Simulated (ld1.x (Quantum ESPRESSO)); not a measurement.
# At: generating and testing a TM potential, part 2 of 2

Task: generate the file, and judge it by its errors in other configurations, its logarithmic derivatives, its ghosts and its cutoff.

ld1.x (Quantum ESPRESSO) 7.5; PBE, scalar-relativistic. Step numbers count through all parts.

**3. Testing the new file in other configurations**

Contents of At.test.in:

```
 &input
   title='At', zed=85., rel=1, dft='PBE', iswitch=2,
   config='[Xe] 4f14 5d10 6s2 6p4.75 6d-2'
 /
 &test
   file_pseudo='At.UPF', nconf=8,
   configts(1)='6s2 6p4.75',
   configts(2)='6s2 6p5',
   configts(3)='6s2 6p4',
   configts(4)='6s2 6p3',
   configts(5)='6s2 6p5.3',
   configts(6)='6s2 6p4.5',
   configts(7)='6s2 6p1',
   configts(8)='6s1 6p5'
 /
```

On the command line:

```bash
$ ld1.x < At.test.in > At.test.out
```

At.test.out, the pseudopotential blocks:

```text
     ---------------------- Testing the pseudopotential ----------------------

     At
     scalar relativistic calculation

     atomic number is 85.00   valence charge is  7.00
     dft =PBE   lsd =0 sic =0 latt =0  beta=0.20 tr2=1.0E-14
     mesh =1285 r(mesh) = 100.21809 xmin = -7.00 dx = 0.01250

     n l     nl             e AE (Ry)        e PS (Ry)    De AE-PS (Ry)
     1 0     6S   1( 2.00)       -1.57273       -1.57273        0.00000
     2 1     6P   1( 4.75)       -0.62673       -0.62673       -0.00000

     eps = 5.0E-16  iter =  4

     Etot =  -45735.721253 Ry,  -22867.860627 Ha, -622266.188128 eV
     Etotps =   -73.750542 Ry,     -36.875271 Ha,   -1003.427248 eV

     Ekin =       5.710382 Ry,       2.855191 Ha,      77.693701 eV
     Encl =     -47.004827 Ry,     -23.502414 Ha,    -639.533254 eV
     Ehrt =      17.112693 Ry,       8.556346 Ha,     232.830047 eV
     Ecxc =     -56.958008 Ry,     -28.479004 Ha,    -774.953179 eV
     (Ecc =     -51.345773 Ry,     -25.672886 Ha,    -698.594830 eV)
     Epseu=       7.389218 Ry,       3.694609 Ha,     100.535438 eV

     ---------------------- End of pseudopotential test ----------------------

     ---------------------- Testing the pseudopotential ----------------------

     At
     scalar relativistic calculation

     atomic number is 85.00   valence charge is  7.00
     dft =PBE   lsd =0 sic =0 latt =0  beta=0.20 tr2=1.0E-14
     mesh =1285 r(mesh) = 100.21809 xmin = -7.00 dx = 0.01250

     n l     nl             e AE (Ry)        e PS (Ry)    De AE-PS (Ry)
     1 0     6S   1( 2.00)       -1.42396       -1.42368       -0.00028
     2 1     6P   1( 5.00)       -0.49001       -0.48991       -0.00010

     eps = 6.4E-15  iter = 10

     Etot =  -45735.860677 Ry,  -22867.930339 Ha, -622268.085088 eV
     Etotps =   -73.890019 Ry,     -36.945009 Ha,   -1005.324918 eV
     dEtot_ae =      -0.139424 Ry
     dEtot_ps =      -0.139476 Ry,   Delta E=       0.000052 Ry

     Ekin =       5.782577 Ry,       2.891289 Ha,      78.675971 eV
     Encl =     -48.113448 Ry,     -24.056724 Ha,    -654.616814 eV
     Ehrt =      18.115685 Ry,       9.057843 Ha,     246.476453 eV
     Ecxc =     -57.088466 Ry,     -28.544233 Ha,    -776.728151 eV
     (Ecc =     -51.345773 Ry,     -25.672886 Ha,    -698.594830 eV)
     Epseu=       7.413634 Ry,       3.706817 Ha,     100.867622 eV

     ---------------------- End of pseudopotential test ----------------------

     ---------------------- Testing the pseudopotential ----------------------

     At
     scalar relativistic calculation

     atomic number is 85.00   valence charge is  7.00
     dft =PBE   lsd =0 sic =0 latt =0  beta=0.20 tr2=1.0E-14
     mesh =1285 r(mesh) = 100.21809 xmin = -7.00 dx = 0.01250

     n l     nl             e AE (Ry)        e PS (Ry)    De AE-PS (Ry)
     1 0     6S   1( 2.00)       -2.04817       -2.04972        0.00154
     2 1     6P   1( 4.00)       -1.06332       -1.06404        0.00072

     eps = 1.4E-15  iter =  9

     Etot =  -45735.090097 Ry,  -22867.545049 Ha, -622257.600817 eV
     Etotps =   -73.118850 Ry,     -36.559425 Ha,    -994.832633 eV
     dEtot_ae =       0.631156 Ry
     dEtot_ps =       0.631693 Ry,   Delta E=      -0.000537 Ry

     Ekin =       5.414832 Ry,       2.707416 Ha,      73.672536 eV
     Encl =     -43.396754 Ry,     -21.698377 Ha,    -590.442918 eV
     Ehrt =      14.127122 Ry,       7.063561 Ha,     192.209284 eV
     Ecxc =     -56.528073 Ry,     -28.264037 Ha,    -769.103617 eV
     (Ecc =     -51.345773 Ry,     -25.672886 Ha,    -698.594830 eV)
     Epseu=       7.264024 Ry,       3.632012 Ha,      98.832082 eV

     ---------------------- End of pseudopotential test ----------------------

     ---------------------- Testing the pseudopotential ----------------------

     At
     scalar relativistic calculation

     atomic number is 85.00   valence charge is  7.00
     dft =PBE   lsd =0 sic =0 latt =0  beta=0.20 tr2=1.0E-14
     mesh =1285 r(mesh) = 100.21809 xmin = -7.00 dx = 0.01250

     n l     nl             e AE (Ry)        e PS (Ry)    De AE-PS (Ry)
     1 0     6S   1( 2.00)       -2.73701       -2.74277        0.00576  !
     2 1     6P   1( 3.00)       -1.69580       -1.69898        0.00319

     eps = 2.4E-15  iter =  7

     Etot =  -45733.715500 Ry,  -22866.857750 Ha, -622238.898465 eV
     Etotps =   -71.741781 Ry,     -35.870890 Ha,    -976.096652 eV
     dEtot_ae =       2.005753 Ry
     dEtot_ps =       2.008762 Ry,   Delta E=      -0.003009 Ry

     Ekin =       4.843312 Ry,       2.421656 Ha,      65.896618 eV
     Encl =     -38.016880 Ry,     -19.008440 Ha,    -517.246000 eV
     Ehrt =      10.354747 Ry,       5.177374 Ha,     140.883517 eV
     Ecxc =     -55.883218 Ry,     -27.941609 Ha,    -760.329912 eV
     (Ecc =     -51.345773 Ry,     -25.672886 Ha,    -698.594830 eV)
     Epseu=       6.960257 Ry,       3.480129 Ha,      94.699125 eV

     ---------------------- End of pseudopotential test ----------------------

     ---------------------- Testing the pseudopotential ----------------------

     At
     scalar relativistic calculation

     atomic number is 85.00   valence charge is  7.00
     dft =PBE   lsd =0 sic =0 latt =0  beta=0.20 tr2=1.0E-14
     mesh =1285 r(mesh) = 100.21809 xmin = -7.00 dx = 0.01250

     n l     nl             e AE (Ry)        e PS (Ry)    De AE-PS (Ry)
     1 0     6S   1( 2.00)       -1.25310       -1.25262       -0.00048
     2 1     6P   1( 5.30)       -0.33280       -0.33266       -0.00014

     eps = 4.9E-15  iter = 13

     Etot =  -45735.983842 Ry,  -22867.991921 Ha, -622269.760839 eV
     Etotps =   -74.013203 Ry,     -37.006602 Ha,   -1007.000933 eV
     dEtot_ae =      -0.262589 Ry
     dEtot_ps =      -0.262661 Ry,   Delta E=       0.000072 Ry

     Ekin =       5.851347 Ry,       2.925674 Ha,      79.611633 eV
     Encl =     -49.373241 Ry,     -24.686620 Ha,    -671.757159 eV
     Ehrt =      19.310937 Ry,       9.655469 Ha,     262.738684 eV
     Ecxc =     -57.234924 Ry,     -28.617462 Ha,    -778.720817 eV
     (Ecc =     -51.345773 Ry,     -25.672886 Ha,    -698.594830 eV)
     Epseu=       7.432677 Ry,       3.716339 Ha,     101.126727 eV

     ---------------------- End of pseudopotential test ----------------------

     ---------------------- Testing the pseudopotential ----------------------

     At
     scalar relativistic calculation

     atomic number is 85.00   valence charge is  7.00
     dft =PBE   lsd =0 sic =0 latt =0  beta=0.20 tr2=1.0E-14
     mesh =1285 r(mesh) = 100.21809 xmin = -7.00 dx = 0.01250

     n l     nl             e AE (Ry)        e PS (Ry)    De AE-PS (Ry)
     1 0     6S   1( 2.00)       -1.72665       -1.72704        0.00039
     2 1     6P   1( 4.50)       -0.76812       -0.76827        0.00016

     eps = 9.3E-15  iter =  7

     Etot =  -45735.547077 Ry,  -22867.773539 Ha, -622263.818345 eV
     Etotps =   -73.576260 Ry,     -36.788130 Ha,   -1001.056020 eV
     dEtot_ae =       0.174176 Ry
     dEtot_ps =       0.174282 Ry,   Delta E=      -0.000106 Ry

     Ekin =       5.624891 Ry,       2.812445 Ha,      76.530534 eV
     Encl =     -45.847128 Ry,     -22.923564 Ha,    -623.781954 eV
     Ehrt =      16.110241 Ry,       8.055121 Ha,     219.191001 eV
     Ecxc =     -56.820723 Ry,     -28.410361 Ha,    -773.085315 eV
     (Ecc =     -51.345773 Ry,     -25.672886 Ha,    -698.594830 eV)
     Epseu=       7.356458 Ry,       3.678229 Ha,     100.089714 eV

     ---------------------- End of pseudopotential test ----------------------

     ---------------------- Testing the pseudopotential ----------------------

     At
     scalar relativistic calculation

     atomic number is 85.00   valence charge is  7.00
     dft =PBE   lsd =0 sic =0 latt =0  beta=0.20 tr2=1.0E-14
     mesh =1285 r(mesh) = 100.21809 xmin = -7.00 dx = 0.01250

     n l     nl             e AE (Ry)        e PS (Ry)    De AE-PS (Ry)
     1 0     6S   1( 2.00)       -4.25365       -4.27848        0.02483  !
     2 1     6P   1( 1.00)       -3.09022       -3.10680        0.01658  !

     eps = 2.8E-16  iter =  7

     Etot =  -45728.957083 Ry,  -22864.478542 Ha, -622174.156906 eV
     Etotps =   -66.963433 Ry,     -33.481717 Ha,    -911.083926 eV
     dEtot_ae =       6.764170 Ry
     dEtot_ps =       6.787109 Ry,   Delta E=      -0.022939 Ry

     Ekin =       3.120306 Ry,       1.560153 Ha,      42.453925 eV
     Encl =     -25.638544 Ry,     -12.819272 Ha,    -348.830158 eV
     Ehrt =       4.179519 Ry,       2.089760 Ha,      56.865260 eV
     Ecxc =     -54.426279 Ry,     -27.213140 Ha,    -740.507256 eV
     (Ecc =     -51.345773 Ry,     -25.672886 Ha,    -698.594830 eV)
     Epseu=       5.801564 Ry,       2.900782 Ha,      78.934304 eV

     ---------------------- End of pseudopotential test ----------------------

     ---------------------- Testing the pseudopotential ----------------------

     At
     scalar relativistic calculation

     atomic number is 85.00   valence charge is  7.00
     dft =PBE   lsd =0 sic =0 latt =0  beta=0.20 tr2=1.0E-14
     mesh =1285 r(mesh) = 100.21809 xmin = -7.00 dx = 0.01250

     n l     nl             e AE (Ry)        e PS (Ry)    De AE-PS (Ry)
     1 0     6S   1( 1.00)       -2.12156       -2.12908        0.00752  !
     2 1     6P   1( 5.00)       -1.11603       -1.11823        0.00221

     eps = 3.1E-15  iter =  7

     Etot =  -45734.094983 Ry,  -22867.047492 Ha, -622244.061601 eV
     Etotps =   -72.120537 Ry,     -36.060269 Ha,    -981.249899 eV
     dEtot_ae =       1.626270 Ry
     dEtot_ps =       1.630005 Ry,   Delta E=      -0.003735 Ry

     Ekin =       5.703928 Ry,       2.851964 Ha,      77.605892 eV
     Encl =     -41.818763 Ry,     -20.909382 Ha,    -568.973259 eV
     Ehrt =      13.778709 Ry,       6.889355 Ha,     187.468888 eV
     Ecxc =     -56.284877 Ry,     -28.142438 Ha,    -765.794761 eV
     (Ecc =     -51.345773 Ry,     -25.672886 Ha,    -698.594830 eV)
     Epseu=       6.500466 Ry,       3.250233 Ha,      88.443342 eV

     ---------------------- End of pseudopotential test ----------------------
```

The tests as a table, with energies relative to 6s2 6p4.75. The frozen-core shift comes from a second all-electron run, not shown, with the core orbitals held at their reference shape; it is that run's ΔE less the relaxed one.

| valence configuration | charge | ΔE all-electron (eV) | error AE − PS (meV) | frozen-core shift (meV) |
| --- | --- | --- | --- | --- |
| 6s2 6p5 | 0 | -1.897 | +0.7 | -0.5 |
| 6s2 6p4 | +1 | 8.587 | -7.3 | +7.9 |
| 6s2 6p3 | +2 | 27.290 | -41 | +50 |
| 6s2 6p5.3 | -0.3 | -3.573 | +1.0 | -0.5 |
| 6s2 6p4.5 | +0.5 | 2.370 | -1.4 | +1.4 |
| 6s2 6p1 | +4 | 92.031 | -312 | +418 |
| 6s1 6p5 | +1 | 22.127 | -51 | +46 |

**4. Scattering by logarithmic derivatives**

Taken from the files of the generation run. The phase is arctan(r·u′/u) with u = r·R, unwrapped, with energies in Ry. A pole is an energy at which the radial function vanishes at the test radius. The pseudo phase is shifted by a multiple of π to meet the all-electron one at the reference energy. Levels narrower than the energy grid can be missing from the poles. The last column is the largest difference on the grid between −1 and +1 Ry.

| channel | radius (bohr) | reference (Ry) | poles AE | poles PS | window around the reference with phases within 0.05 rad (Ry) | largest difference near zero (rad) |
| --- | --- | --- | --- | --- | --- | --- |
| s | 1.99 | -1.57 | 1.95 | 1.61 | below 2.9 | 0.013 |
| p | 1.99 | -0.63 | 4.97 | 4.31 | the whole range | 0.009 |
| d | 1.99 | 0.30 | -2.63 | -0.08 | 0.0 to 1.3 | 3.078 |

Phases (rad) along the scan:

| E (Ry) | d AE | d PS | p AE | p PS |
| --- | --- | --- | --- | --- |
| -4.00 | 1.089 | 1.368 | 1.262 | 1.278 |
| -3.52 | 0.497 | 1.358 | 1.230 | 1.239 |
| -3.04 | -1.296 | 1.346 | 1.190 | 1.194 |
| -2.56 | -1.593 | 1.333 | 1.136 | 1.138 |
| -2.08 | -1.688 | 1.318 | 1.060 | 1.060 |
| -1.60 | -1.742 | 1.301 | 0.944 | 0.944 |
| -1.12 | -1.785 | 1.281 | 0.753 | 0.752 |
| -0.64 | -1.825 | 1.253 | 0.417 | 0.417 |
| -0.16 | -1.867 | 1.128 | -0.113 | -0.114 |
| 0.32 | -1.917 | -1.917 | -0.646 | -0.651 |
| 0.80 | -1.982 | -1.966 | -0.984 | -0.993 |
| 1.28 | -2.070 | -2.019 | -1.177 | -1.188 |
| 1.76 | -2.202 | -2.088 | -1.295 | -1.308 |
| 2.24 | -2.419 | -2.182 | -1.373 | -1.389 |
| 2.72 | -2.791 | -2.318 | -1.429 | -1.447 |
| 3.20 | -3.331 | -2.522 | -1.471 | -1.492 |
| 3.68 | -3.819 | -2.829 | -1.505 | -1.529 |
| 4.16 | -4.121 | -3.234 | -1.532 | -1.562 |
| 4.64 | -4.298 | -3.638 | -1.556 | -1.591 |

**5. Plane-wave convergence, by spherical Bessel functions**

A separate test, outside the generator: the pseudo-atom's Hamiltonian at the reference potential is diagonalised in spherical Bessel functions j_l(qr) that vanish at 20 bohr, with q² up to the cutoff.

All-electron valence levels (Ry): 6s -1.5727, 6p -0.6267. The lowest levels of each channel (Ry) by cutoff; the last column sums, over occupied levels, occupation times the distance from the level at 400 Ry. A positive value at high cutoff is not a bound level.

| cutoff (Ry) | s #1 | s #2 | p #1 | p #2 | d #1 | f #1 | Σ f·Δε (mRy) |
| --- | --- | --- | --- | --- | --- | --- | --- |
| 8 | -1.4997 | -0.1338 | -0.6071 | -0.0277 | -0.9152 | 0.0751 | 239.0 |
| 15 | -4.6815 | -1.4192 | -0.6315 | -0.0285 | -2.3534 | 0.0751 | 329.6 |
| 25 | -10.1505 | -1.5353 | -2.0592 | -0.6183 | -3.5898 | 0.0751 | 114.8 |
| 40 | -12.6973 | -1.5666 | -4.3116 | -0.6259 | -4.1168 | 0.0751 | 16.1 |
| 50 | -12.9482 | -1.5674 | -4.7146 | -0.6262 | -4.1639 | 0.0751 | 13.4 |
| 60 | -12.9964 | -1.5698 | -4.8336 | -0.6265 | -4.1659 | 0.0751 | 6.7 |
| 70 | -13.0120 | -1.5714 | -4.8873 | -0.6266 | -4.1825 | 0.0751 | 3.2 |
| 100 | -13.0290 | -1.5720 | -4.9267 | -0.6267 | -4.5293 | 0.0751 | 1.6 |
| 110 | -13.0313 | -1.5723 | -4.9275 | -0.6267 | -4.7783 | 0.0751 | 0.9 |
| 140 | -13.0323 | -1.5725 | -4.9276 | -0.6267 | -6.0286 | 0.0751 | 0.5 |
| 400 | -13.0327 | -1.5727 | -4.9277 | -0.6267 | -9.0247 | 0.0751 | 0.0 |

The sum stays within 10 mRy from 60 Ry and within 1 mRy from 110 Ry. The sum leaves out empty levels, which can need more. Ghost test: ghost states, bound below the all-electron valence or empty levels of the same l: s at -177.3 eV, d at -122.8 eV, p at -67.0 eV, d at -1.45 eV.

**6. Results**

What follows sums up all 2 parts.

| quantity | value |
| --- | --- |
| cutoffs for 10 and 1 mRy, occupied levels | 60 Ry and 110 Ry |
| bound ghosts | s at -177.32 eV, d at -122.79 eV, p at -67.04 eV, d at -1.45 eV |
| largest test error (AE − PS) | -312 meV, for 6s2 6p1 |
| largest phase difference near zero energy, channels read | 3.078 rad |

It has a bound ghost (s, d, p), a state that the atom doesn't have, and that rules the file out. By total energies transferability is poor: the largest error is 312 meV on 92.0 eV, for 6s2 6p1. That test lies far up in energy; among those under 40 eV, nearer to bonding, the largest error is 51 meV. Freezing the core accounts for most of it. By its cutoff, 60 Ry for the looser tolerance, it is of middling hardness. The slowest occupied level is 6s: taken alone it needs 100 Ry to come within 1 mRy, against 35 Ry for 6p. Near zero energy the largest phase difference among the channels read is 3.08 rad, in the d channel. A step near π is an extra or missing state, not a misfit of shape. The pseudo curves have a pole with no partner nearby in the atom's: d at -0.08 Ry.

Time and hardware: the run behind this took 2.3 s (wall time) on one thread of Arm Neoverse V1. The machine was shared with other jobs, which can slow a run.
